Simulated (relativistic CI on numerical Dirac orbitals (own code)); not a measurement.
**Pr⁺: one ion under different settings**

Aim: see what numerical and physical settings do to the SCF, the total energy and the lowest levels of Pr⁺.

The numbers are computed with relativistic CI on numerical Dirac orbitals (own code) version 3 (Dirac-Coulomb-Breit CI, KLI orbitals optimised for each configuration, model QED (radiative potential, 1s self-energy scaled to tabulated hydrogen-like ionisation energies), numerical settings as typed), except any that are marked as measured or tabulated.

### 1 Starting point

| Item | Value |
| --- | --- |
| ion | Pr⁺ (Pr II) |
| nuclear charge | 59 |
| electrons | 58 |
| isotope | A = 141 |

### 2 Usual settings

The run's settings:

```ini
atom Pr  Z=59  charge=1  electrons=58
nucleus A=141  rms_radius_fm=4.8919
hamiltonian dirac-coulomb  breit=on  qed=on  c_scale=1
orbitals kli  potential=per-configuration
slater_scale 1
correlation none
mixing on
grid step=0.0125 r_max=129.7
scf mixing=0.4 start=green max_iterations=150 tolerance=2e-08 node_fill=0.05
configurations
  [Xe] 4f3 6s
end
```

Command:

```
$ python run_levels.py task.json out
```

The settings of every run stand in task.json; they run in order.

Main fields of the result record, rounded:

```text
status: converged
levels [i, E_cm, J2, conf, term, w_term, w_jj]:
  - [0, 0, 8, "4f3 6s", "5I*", 0.981, 0.5777]
  - [1, 667.74892, 10, "4f3 6s", "5I*", 0.8408, 0.4855]
  - [2, 1769.4642, 12, "4f3 6s", "5I*", 0.897, 0.757]
  - [3, 2518.6625, 10, "4f3 6s", "3I*", 0.839, 0.6948]
  - [4, 3070.3972, 14, "4f3 6s", "5I*", 0.9505, 0.7966]
  - [5, 4329.2686, 12, "4f3 6s", "3I*", 0.8978, 0.7166]
  - [6, 4506.6825, 16, "4f3 6s", "5I*", 0.9927, 0.5336]
  - [7, 6168.2827, 14, "4f3 6s", "3I*", 0.9459, 0.4965]
  - [8, 12315.241, 2, "4f3 6s", "5F*", 0.969, 0.4393]
  - [9, 12524.815, 8, "4f3 6s", "3H*", 0.8427, 0.384]
  - [10, 12665.02, 4, "4f3 6s", "5F*", 0.9349, 0.5293]
  - [11, 12698.734, 10, "4f3 6s", "3H*", 0.543, 0.4056]
  - [12, 13223.331, 6, "4f3 6s", "5F*", 0.9516, 0.6538]
  - [13, 13707.919, 4, "4f3 6s", "5S*", 0.9668, 0.4722]
  - "... 16 more rows left out ..."
total_energy [Ha]: -9224.9965196
n_levels_all: 82
overlap: 1.39307e-11
scf_iterations: [14]
orbital_energies [Ha]: {"1s": -1534.26, "2s": -247.15, "2p1/2": -233.531, "2p3/2": -215.857, "3s": -53.7776, "3p1/2": -48.0078, "3p3/2": -44.4948, "3d3/2": -34.4627, "3d5/2": -33.7066, "4s": -11.045, "4p1/2": -8.88564, "4p3/2": -8.13892, "4d3/2": -4.59703, "4d5/2": -4.46633, "5s": -1.89191, "5p1/2": -1.3206, "5p3/2": -1.21951, "4f5/2": -0.514421, "4f7/2": -0.50192, "6s": -0.55527}
configurations [conf, odd, states, E_av_Ha, breit_Ha, qed_Ha]:
  - ["4f3 6s", 1, 728, -9237.946872, 7.834, 5.23]
scf_steps of the first configuration [iteration, E_Ha, residual, outer_eigenvalue_Ha]:
  - [1, -9231.743898, 1.29, -0.4362]
  - [2, -9237.136595, 0.489, -0.3793]
  - [3, -9237.737941, 0.269, -0.4279]
  - [4, -9237.787651, 0.238, -0.4393]
  - [5, -9237.938732, 0.0635, -0.5189]
  - [6, -9237.946083, 0.00515, -0.5564]
  - [7, -9237.947128, 0.00205, -0.552]
  - [8, -9237.946978, 0.000837, -0.554]
  - [9, -9237.946882, 0.000189, -0.555]
  - [10, -9237.946855, 0.000135, -0.5552]
  - [11, -9237.946873, 1.66e-06, -0.5553]
  - [12, -9237.946872, 5.69e-07, -0.5553]
  - [13, -9237.946872, 7.18e-08, -0.5553]
  - [14, -9237.946872, 1.13e-08, -0.5553]
```

It took 0.16 s on 1 thread of Neoverse-V1, shared host.

### 3 Breit term off, speed-of-light factor 10

Settings: those of step 2 with these lines changed.

```diff
@@ -2,3 +2,3 @@
 nucleus A=141  rms_radius_fm=4.8919
-hamiltonian dirac-coulomb  breit=on  qed=on  c_scale=1
+hamiltonian dirac-coulomb  breit=off  qed=on  c_scale=10
 orbitals kli  potential=per-configuration
```

Result record:

```text
status: converged
levels [i, E_cm, J2, conf, term, w_term]:
  - [0, 0, 8, "4f3 6s", "5I*", 1]
  - [1, 10.901625, 10, "4f3 6s", "5I*", 1]
  - [2, 24.004131, 12, "4f3 6s", "5I*", 0.9999]
  - [3, 39.317768, 14, "4f3 6s", "5I*", 1]
  - [4, 56.853769, 16, "4f3 6s", "5I*", 1]
  - [5, 1324.0252, 10, "4f3 6s", "3I*", 1]
  - [6, 1345.978, 12, "4f3 6s", "3I*", 0.9999]
  - [7, 1371.5222, 14, "4f3 6s", "3I*", 1]
  - "... 22 more rows left out ..."
total_energy [Ha]: -8920.7746459
n_levels_all: 82
overlap: 2.04241e-11
scf_iterations: [13]
orbital_energies [Ha]: {"1s": -1458.64, "2s": -227.897, "2p1/2": -215.733, "2p3/2": -215.575, "3s": -49.3163, "3p1/2": -44.0525, "3p3/2": -44.0215, "3d3/2": -34.2398, "3d5/2": -34.2323, "4s": -9.88485, "4p1/2": -7.90469, "4p3/2": -7.89813, "4d3/2": -4.42086, "4d5/2": -4.41955, "5s": -1.54482, "5p1/2": -1.0275, "5p3/2": -1.02663, "4f5/2": -0.404307, "4f7/2": -0.404164, "6s": -0.347028}
configurations [conf, odd, states, E_av_Ha, breit_Ha, qed_Ha]:
  - ["4f3 6s", 1, 728, -8923.611516, 0, 2.948]
scf_steps of the first configuration [iteration, E_Ha, residual, outer_eigenvalue_Ha]:
  - [1, -8920.626163, 0.886, -0.4037]
  - [2, -8923.241139, 0.346, -0.3627]
  - [3, -8923.54896, 0.153, -0.3544]
  - [4, -8923.612862, 0.0191, -0.3494]
  - [5, -8923.608984, 0.0196, -0.3462]
  - [6, -8923.611039, 0.00468, -0.3469]
  - [7, -8923.611609, 0.00103, -0.3471]
  - [8, -8923.611501, 0.000107, -0.347]
  - [9, -8923.61152, 3.71e-05, -0.347]
  - [10, -8923.611516, 3.52e-07, -0.347]
  - [11, -8923.611516, 2.32e-07, -0.347]
  - [12, -8923.611516, 4.85e-08, -0.347]
  - [13, -8923.611516, 9.86e-10, -0.347]
```

Run time: 0.14 s. Hardware: 1 thread of Neoverse-V1, shared host.

With a scaled speed of light this is not the real ion; the QED potentials keep the true α and change only through the orbitals.

### 4 Breit term off, QED terms off

Settings: those of step 3 with these lines changed.

```diff
@@ -2,3 +2,3 @@
 nucleus A=141  rms_radius_fm=4.8919
-hamiltonian dirac-coulomb  breit=off  qed=on  c_scale=10
+hamiltonian dirac-coulomb  breit=off  qed=off  c_scale=1
 orbitals kli  potential=per-configuration
```

Result record:

```text
status: converged
levels [i, E_cm, J2, conf, term, w_term]:
  - [0, 0, 8, "4f3 6s", "5I*", 0.9784]
  - [1, 707.93235, 10, "4f3 6s", "5I*", 0.8139]
  - [2, 1934.471, 12, "4f3 6s", "5I*", 0.8837]
  - [3, 2619.8542, 10, "4f3 6s", "3I*", 0.8125]
  - [4, 3379.5286, 14, "4f3 6s", "5I*", 0.945]
  - [5, 4605.5595, 12, "4f3 6s", "3I*", 0.8848]
  - [6, 4971.1463, 16, "4f3 6s", "5I*", 0.9916]
  - [7, 6620.695, 14, "4f3 6s", "3I*", 0.9396]
  - "... 22 more rows left out ..."
total_energy [Ha]: -9238.061761
n_levels_all: 82
overlap: 1.39307e-11
scf_iterations: [14]
orbital_energies [Ha]: {"1s": -1534.26, "2s": -247.15, "2p1/2": -233.531, "2p3/2": -215.857, "3s": -53.7776, "3p1/2": -48.0078, "3p3/2": -44.4948, "3d3/2": -34.4627, "3d5/2": -33.7066, "4s": -11.045, "4p1/2": -8.88564, "4p3/2": -8.13892, "4d3/2": -4.59703, "4d5/2": -4.46633, "5s": -1.89191, "5p1/2": -1.3206, "5p3/2": -1.21951, "4f5/2": -0.514421, "4f7/2": -0.50192, "6s": -0.55527}
configurations [conf, odd, states, E_av_Ha, breit_Ha, qed_Ha]:
  - ["4f3 6s", 1, 728, -9237.946872, 0, 0]
scf_steps of the first configuration [iteration, E_Ha, residual, outer_eigenvalue_Ha]:
  - [1, -9231.743898, 1.29, -0.4362]
  - [2, -9237.136595, 0.489, -0.3793]
  - [3, -9237.737941, 0.269, -0.4279]
  - [4, -9237.787651, 0.238, -0.4393]
  - [5, -9237.938732, 0.0635, -0.5189]
  - [6, -9237.946083, 0.00515, -0.5564]
  - [7, -9237.947128, 0.00205, -0.552]
  - [8, -9237.946978, 0.000837, -0.554]
  - [9, -9237.946882, 0.000189, -0.555]
  - [10, -9237.946855, 0.000135, -0.5552]
  - [11, -9237.946873, 1.66e-06, -0.5553]
  - [12, -9237.946872, 5.69e-07, -0.5553]
  - [13, -9237.946872, 7.18e-08, -0.5553]
  - [14, -9237.946872, 1.13e-08, -0.5553]
```

It took 0.11 s on 1 thread of Neoverse-V1, shared host.

### 5 Iteration limit 30

The run's settings:

```ini
atom Pr  Z=59  charge=1  electrons=58
nucleus A=141  rms_radius_fm=4.8919
hamiltonian dirac-coulomb  breit=on  qed=on  c_scale=1
orbitals kli  potential=per-configuration
slater_scale 1
correlation none
mixing on
grid step=0.0125 r_max=129.7
scf mixing=0.4 start=green max_iterations=30 tolerance=2e-08 node_fill=0.05
configurations
  [Xe] 4f3 6s
end
```

Result record:

```text
status: converged
levels [i, E_cm, J2, conf, term, w_term]:
  - [0, 0, 8, "4f3 6s", "5I*", 0.981]
  - [1, 667.74892, 10, "4f3 6s", "5I*", 0.8408]
  - [2, 1769.4642, 12, "4f3 6s", "5I*", 0.897]
  - [3, 2518.6625, 10, "4f3 6s", "3I*", 0.839]
  - [4, 3070.3972, 14, "4f3 6s", "5I*", 0.9505]
  - [5, 4329.2686, 12, "4f3 6s", "3I*", 0.8978]
  - [6, 4506.6825, 16, "4f3 6s", "5I*", 0.9927]
  - [7, 6168.2827, 14, "4f3 6s", "3I*", 0.9459]
  - "... 22 more rows left out ..."
total_energy [Ha]: -9224.9965196
n_levels_all: 82
overlap: 1.39307e-11
scf_iterations: [14]
orbital_energies [Ha]: {"1s": -1534.26, "2s": -247.15, "2p1/2": -233.531, "2p3/2": -215.857, "3s": -53.7776, "3p1/2": -48.0078, "3p3/2": -44.4948, "3d3/2": -34.4627, "3d5/2": -33.7066, "4s": -11.045, "4p1/2": -8.88564, "4p3/2": -8.13892, "4d3/2": -4.59703, "4d5/2": -4.46633, "5s": -1.89191, "5p1/2": -1.3206, "5p3/2": -1.21951, "4f5/2": -0.514421, "4f7/2": -0.50192, "6s": -0.55527}
configurations [conf, odd, states, E_av_Ha, breit_Ha, qed_Ha]:
  - ["4f3 6s", 1, 728, -9237.946872, 7.834, 5.23]
scf_steps of the first configuration [iteration, E_Ha, residual, outer_eigenvalue_Ha]:
  - [1, -9231.743898, 1.29, -0.4362]
  - [2, -9237.136595, 0.489, -0.3793]
  - [3, -9237.737941, 0.269, -0.4279]
  - [4, -9237.787651, 0.238, -0.4393]
  - [5, -9237.938732, 0.0635, -0.5189]
  - [6, -9237.946083, 0.00515, -0.5564]
  - [7, -9237.947128, 0.00205, -0.552]
  - [8, -9237.946978, 0.000837, -0.554]
  - [9, -9237.946882, 0.000189, -0.555]
  - [10, -9237.946855, 0.000135, -0.5552]
  - [11, -9237.946873, 1.66e-06, -0.5553]
  - [12, -9237.946872, 5.69e-07, -0.5553]
  - [13, -9237.946872, 7.18e-08, -0.5553]
  - [14, -9237.946872, 1.13e-08, -0.5553]
```

It took 0.15 s on 1 thread of Neoverse-V1, shared host.

### 6 Speed-of-light factor 0.8

The run's settings:

```ini
atom Pr  Z=59  charge=1  electrons=58
nucleus A=141  rms_radius_fm=4.8919
hamiltonian dirac-coulomb  breit=on  qed=on  c_scale=0.8
orbitals kli  potential=per-configuration
slater_scale 1
correlation none
mixing on
grid step=0.0125 r_max=129.7
scf mixing=0.4 start=green max_iterations=150 tolerance=2e-08 node_fill=0.05
configurations
  [Xe] 4f3 6s
end
```

Result record:

```text
status: converged
levels [i, E_cm, J2, conf, term, w_term]:
  - [0, 0, 8, "4f3 6s", "5I*", 0.962]
  - [1, 912.5407, 10, "4f3 6s", "5I*", 0.7802]
  - [2, 2578.3554, 12, "4f3 6s", "5I*", 0.8722]
  - [3, 3403.1945, 10, "4f3 6s", "3I*", 0.7769]
  - [4, 4483.056, 14, "4f3 6s", "5I*", 0.9402]
  - [5, 6031.671, 12, "4f3 6s", "3I*", 0.8723]
  - [6, 6522.3522, 16, "4f3 6s", "5I*", 0.9817]
  - [7, 8619.1549, 14, "4f3 6s", "3I*", 0.9274]
  - "... 22 more rows left out ..."
total_energy [Ha]: -9427.1842851
n_levels_all: 82
overlap: 1.36659e-11
scf_iterations: [15]
orbital_energies [Ha]: {"1s": -1584.7, "2s": -260.125, "2p1/2": -245.474, "2p3/2": -215.74, "3s": -56.6525, "3p1/2": -50.5354, "3p3/2": -44.5955, "3d3/2": -34.42, "3d5/2": -33.2384, "4s": -11.6832, "4p1/2": -9.40215, "4p3/2": -8.1356, "4d3/2": -4.55806, "4d5/2": -4.35406, "5s": -1.97482, "5p1/2": -1.36576, "5p3/2": -1.19249, "4f5/2": -0.444032, "4f7/2": -0.426224, "6s": -0.53709}
configurations [conf, odd, states, E_av_Ha, breit_Ha, qed_Ha]:
  - ["4f3 6s", 1, 728, -9446.618937, 12.66, 6.89]
scf_steps of the first configuration [iteration, E_Ha, residual, outer_eigenvalue_Ha]:
  - [1, -9437.737486, 1.55, -0.4593]
  - [2, -9445.329757, 0.582, -0.3909]
  - [3, -9446.330641, 0.324, -0.4271]
  - [4, -9446.42944, 0.268, -0.4412]
  - [5, -9446.607243, 0.077, -0.4958]
  - [6, -9446.620073, 0.00773, -0.5256]
  - [7, -9446.619458, 0.00353, -0.5318]
  - [8, -9446.618509, 0.00159, -0.5378]
  - [9, -9446.618848, 0.000429, -0.537]
  - [10, -9446.618891, 0.000209, -0.537]
  - [11, -9446.618935, 9.93e-06, -0.5371]
  - [12, -9446.618937, 1.25e-06, -0.5371]
  - [13, -9446.618937, 8.69e-07, -0.5371]
  - [14, -9446.618937, 2.42e-07, -0.5371]
  - [15, -9446.618937, 1.27e-08, -0.5371]
```

Run time: 0.16 s. Hardware: 1 thread of Neoverse-V1, shared host.

With a scaled speed of light this is not the real ion; the QED potentials keep the true α and change only through the orbitals.

### 7 Tolerance 0.3

The run's settings:

```ini
atom Pr  Z=59  charge=1  electrons=58
nucleus A=141  rms_radius_fm=4.8919
hamiltonian dirac-coulomb  breit=on  qed=on  c_scale=1
orbitals kli  potential=per-configuration
slater_scale 1
correlation none
mixing on
grid step=0.0125 r_max=129.7
scf mixing=0.4 start=green max_iterations=73 tolerance=0.3 node_fill=0.05
configurations
  [Xe] 4f3 6s
end
```

Result record:

```text
status: converged
levels [i, E_cm, J2, conf, term, w_term]:
  - [0, 0, 8, "4f3 6s", "5I*", 0.9791]
  - [1, 708.83278, 10, "4f3 6s", "5I*", 0.8659]
  - [2, 1821.1087, 12, "4f3 6s", "5I*", 0.9106]
  - [3, 2767.9381, 10, "4f3 6s", "3I*", 0.8627]
  - [4, 3132.1149, 14, "4f3 6s", "5I*", 0.9563]
  - [5, 4577.3016, 16, "4f3 6s", "5I*", 0.9918]
  - [6, 4622.4831, 12, "4f3 6s", "3I*", 0.911]
  - [7, 6499.8976, 14, "4f3 6s", "3I*", 0.9508]
  - "... 22 more rows left out ..."
total_energy [Ha]: -9224.6675715
n_levels_all: 82
overlap: 1.20474e-11
scf_iterations: [3]
orbital_energies [Ha]: {"1s": -1543.84, "2s": -249.453, "2p1/2": -236.655, "2p3/2": -218.61, "3s": -53.9254, "3p1/2": -48.2778, "3p3/2": -44.6939, "3d3/2": -34.5866, "3d5/2": -33.8062, "4s": -10.9294, "4p1/2": -8.7923, "4p3/2": -8.0376, "4d3/2": -4.47204, "4d5/2": -4.33962, "5s": -1.77287, "5p1/2": -1.19996, "5p3/2": -1.09575, "4f5/2": -0.354657, "4f7/2": -0.342971, "6s": -0.427891}
configurations [conf, odd, states, E_av_Ha, breit_Ha, qed_Ha]:
  - ["4f3 6s", 1, 728, -9237.737941, 7.929, 5.251]
scf_steps of the first configuration [iteration, E_Ha, residual, outer_eigenvalue_Ha]:
  - [1, -9231.743898, 1.29, -0.4362]
  - [2, -9237.136595, 0.489, -0.3793]
  - [3, -9237.737941, 0.269, -0.4279]
```

It took 0.1 s on 1 thread of Neoverse-V1, shared host.

A bad setting: its result is shown only for the comparison.

### 8 Comparison

| setting | total energy less usual (Ha) | largest shift of a level among the lowest eight of both runs, same label and place (cm⁻¹) | SCF iterations | time | lowest level | kind of change |
| --- | --- | --- | --- | --- | --- | --- |
| usual | 0 | 0 | 14 | 0.16 s | 4f3 6s 5I°4 | - |
| Breit term off, speed-of-light factor 10 | 304 | 4800 | 13 | 0.14 s | 4f3 6s 5I°4 | unphysical constant |
| Breit term off, QED terms off | -13.1 | 464 | 14 | 0.11 s | 4f3 6s 5I°4 | model term |
| iteration limit 30 | 0 | 0 | 14 | 0.15 s | 4f3 6s 5I°4 | numerical |
| speed-of-light factor 0.8 | -202 | 2450 | 15 | 0.16 s | 4f3 6s 5I°4 | unphysical constant |
| tolerance 0.3 | 0.329 | 332 | 3 | 0.1 s | 4f3 6s 5I°4 | unsound |

### 9 Results

```
                    quantity          value
lowest level, usual settings    4f3 6s 5I°4
                total energy  -9224.9965 Ha
            first excitation     667.7 cm⁻¹
```

What this shows: Among the runs whose levels can be followed, they move most under «Breit term off, speed-of-light factor 10» (unphysical constant), by up to 4800 cm⁻¹. No visible change in the result comes from «iteration limit 30». Only the listed configurations are in the model. Near neutrality, missing correlation can shift configurations against each other by thousands of cm⁻¹.
